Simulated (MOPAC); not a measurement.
**AlNH4O2 (SMILES [NH2][Al]([OH])[OH]): PM6**

Aim: the vertical ionisation energy of AlNH4O2 at PM6, from 2 runs. 

Program for the calculation: MOPAC 23.2.5.

4 further runs of the same task are left out: 4 set aside as unsound or not needed.

## Step 1: The structure to begin with

AlNH4O2: 8 atoms, total charge 0, spin state singlet. As SMILES, `[NH2][Al]([OH])[OH]`. Geometry: optimised at PM6. This is one conformer, not always the lowest.

Bond lengths: N1–Al2 1.776 Å, Al2–O3 1.745 Å, Al2–O4 1.735 Å, N1–H5 1.026 Å, N1–H6 1.029 Å, O3–H7 0.981 Å, O4–H8 0.990 Å. Angles: N1–Al2–O3 122.5°, N1–Al2–O4 121.7°, O3–Al2–O4 115.8°, Al2–N1–H5 115.7°, Al2–N1–H6 114.8°, Al2–O3–H7 112.8°, Al2–O4–H8 111.4°, H5–N1–H6 107.3°.

## Step 2: Vibrational wavenumbers at PM6

File calc.mop:

```
FORCE THERMO(200,600,200) PM6 AUX(PRECISION=6) T=10M THREADS=1

[NH2][Al]([OH])[OH]
N -0.445931 1 1.425057 1 0.006687 1
Al -0.009435 1 -0.296279 1 -0.018964 1
O 1.582111 1 -0.854001 1 -0.467733 1
O -1.163369 1 -1.533983 1 0.362940 1
H 0.243595 1 2.052861 1 0.435047 1
H -1.357137 1 1.632147 1 0.437539 1
H 2.142331 1 -0.142856 1 -0.846585 1
H -0.790207 1 -2.436894 1 0.205612 1
```

Run with:

```
$ mopac calc.mop
```

calc.out, shortened:

```text
MOPAC v23.2.5
PM6 CALCULATION RESULTS
[...]
           Empirical Formula: H4 N O2 Al  =     8 atoms
      MOLECULAR POINT GROUP   :   C1
[...]
 DIPOLE           X         Y         Z       TOTAL
 POINT-CHG.    -1.373     0.964     0.589     1.778
 HYBRID         0.037     0.045     0.708     0.710
 SUM           -1.336     1.010     1.296     2.118
          GRADIENT NORM =   0.00483
[...]
          ZERO POINT ENERGY      29.620 KCAL/MOL
[...]
 FREQUENCY           190.74         N 1 -- H 5         +29.7% (260.6%)     23.0%
[...]
 FREQUENCY           201.72         Al2 -- O 3         +31.4% (228.0%)      0.0%
[...]
 FREQUENCY          2536.34         O 3 -- H 7         +97.4% ( 98.7%)     97.9%
[...]
 FREQUENCY          2550.54         O 4 -- H 8         +97.5% ( 98.7%)     97.8%
[...]
 FREQUENCY          2802.85         N 1 -- H 6         +60.3% ( 79.1%)     98.4%
[...]
 FREQUENCY          2835.15         N 1 -- H 5         +61.1% ( 77.1%)     98.3%
[...]
   TEMP. (K)   PARTITION FUNCTION   H.O.F.    ENTHALPY  HEAT CAPACITY ENTROPY
                                   KCAL/MOL   CAL/MOLE    CAL/K/MOL  CAL/K/MOL
 298.00  VIB.     0.9234D+01                  1998.3328    13.4763    11.1231
         ROT.     0.7963D+05                   888.2803     2.9808    25.4066
         INT.     0.7353D+06                  2886.6131    16.4571    36.5297
         TRA.     0.6535D+27                  1480.4672     4.9680    38.9374
         TOT.                     -141.038    4367.0803    21.4251    75.4671
 200.00  VIB.     0.3090D+01                   859.4318     9.6879     6.5388
         ROT.     0.4378D+05                   596.1613     2.9808    24.2180
[...]
           FORCE CONSTANT IN CARTESIAN COORDINATES (Millidynes/A)
    ATOM   CHEMICAL       X               Y               Z
   NUMBER   SYMBOL  FORCE CONSTANT  FORCE CONSTANT  FORCE CONSTANT
      1       N        7.039010        5.738081        2.418558
      2      Al        8.336217        7.849662        1.019064
      3       O        3.300112        5.735184        0.266956
      4       O        4.581094        4.778263        0.234372
      5       H        1.618917        2.308206        1.672088
      6       H        1.605377        3.642119        0.400290
      7       H        1.128324        3.071919        0.136036
      8       H        3.660702        0.660902        0.102324
[...]
 * JOB ENDED NORMALLY *
[...]
```

It took 0.18 s on 1 thread of Arm Neoverse N1, shared host.

## Step 3: The doublet cation: the energy at PM6

File run.mop:

```
PM6 UHF 1SCF DOUBLET DISP CHARGE=1 AUX(PRECISION=6) T=10M THREADS=1
PM6 energy

N     -0.445931 +1     1.425057 +1     0.006687 +1
Al    -0.009435 +1    -0.296279 +1    -0.018964 +1
O      1.582111 +1    -0.854001 +1    -0.467733 +1
O     -1.163369 +1    -1.533983 +1     0.362940 +1
H      0.243595 +1     2.052861 +1     0.435047 +1
H     -1.357137 +1     1.632147 +1     0.437539 +1
H      2.142331 +1    -0.142856 +1    -0.846585 +1
H     -0.790207 +1    -2.436894 +1     0.205612 +1
```

Run with:

```
$ mopac run.mop
```

run.out, shortened:

```text
MOPAC v23.2.5
PM6 CALCULATION RESULTS
[...]
           Empirical Formula: H4 N O2 Al  =     8 atoms
      MOLECULAR POINT GROUP   :   C1
[...]
     SCF FIELD WAS ACHIEVED
[...]
                              SUM =         79.31382 KCAL/MOL = FINAL HEAT OF FORMATION
          TOTAL ENERGY            =       -861.36639 EV
          ELECTRONIC ENERGY       =      -2114.69039 EV
          CORE-CORE REPULSION     =       1253.32400 EV
          COSMO AREA              =        106.02 SQUARE ANGSTROMS
          COSMO VOLUME            =         91.32 CUBIC ANGSTROMS
          IONIZATION POTENTIAL    =         15.917150 EV
          ALPHA SOMO LUMO (EV)    =        -16.003 -4.428
          BETA  SOMO LUMO (EV)    =        -15.917 -9.138
          NO. OF ALPHA ELECTRONS  =         12
          NO. OF BETA  ELECTRONS  =         11
          MOLECULAR WEIGHT        =         77.0186         POINT GROUP:  C1
[...]
              NET ATOMIC CHARGES AND DIPOLE CONTRIBUTIONS
  ATOM NO.   TYPE          CHARGE      No. of ELECS.   s-Pop       p-Pop       d-Pop
    1          N          -0.059830        5.0598     1.51420     3.54563
    2         Al           1.094024        1.9060     0.68901     1.12460     0.09237
    3          O          -0.633558        6.6336     1.82348     4.81007
    4          O          -0.637230        6.6372     1.82403     4.81320
    5          H           0.272511        0.7275     0.72749
    6          H           0.280320        0.7197     0.71968
    7          H           0.323520        0.6765     0.67648
    8          H           0.360243        0.6398     0.63976
 DIPOLE           X         Y         Z       TOTAL
 POINT-CHG.    -0.749     7.341     0.526     7.397
 HYBRID         0.065     0.766     0.119     0.778
 SUM           -0.685     8.106     0.645     8.161
[...]
                    (S**2)  =    0.757816
[...]
 * JOB ENDED NORMALLY *
[...]
```

It took 0.04 s on 1 thread of Arm Neoverse N1, shared host.

## Step 4: Results

At PM6:

```
                                          quantity            value
                     run 2, PM6: heat of formation  -141.0 kcal/mol
            run 2, PM6: lowest harmonic wavenumber         191 cm⁻¹
           run 2, PM6: highest harmonic wavenumber        2835 cm⁻¹
                     run 2, PM6: zero-point energy     123.9 kJ/mol
                      doublet cation: total energy     -31.65463 Eh
        doublet cation: HOMO energy (over α and β)        -15.92 eV
        doublet cation: LUMO energy (over α and β)         -9.14 eV
                 doublet cation: heat of formation    79.3 kcal/mol
                              doublet cation: ⟨S²⟩            0.758
vertical ionisation energy (to the doublet cation)         9.555 eV
```

Removing an electron at fixed nuclei costs 9.56 eV (220 kcal/mol). All 18 modes (run 2, PM6) are real, so the shape is a minimum at this level.
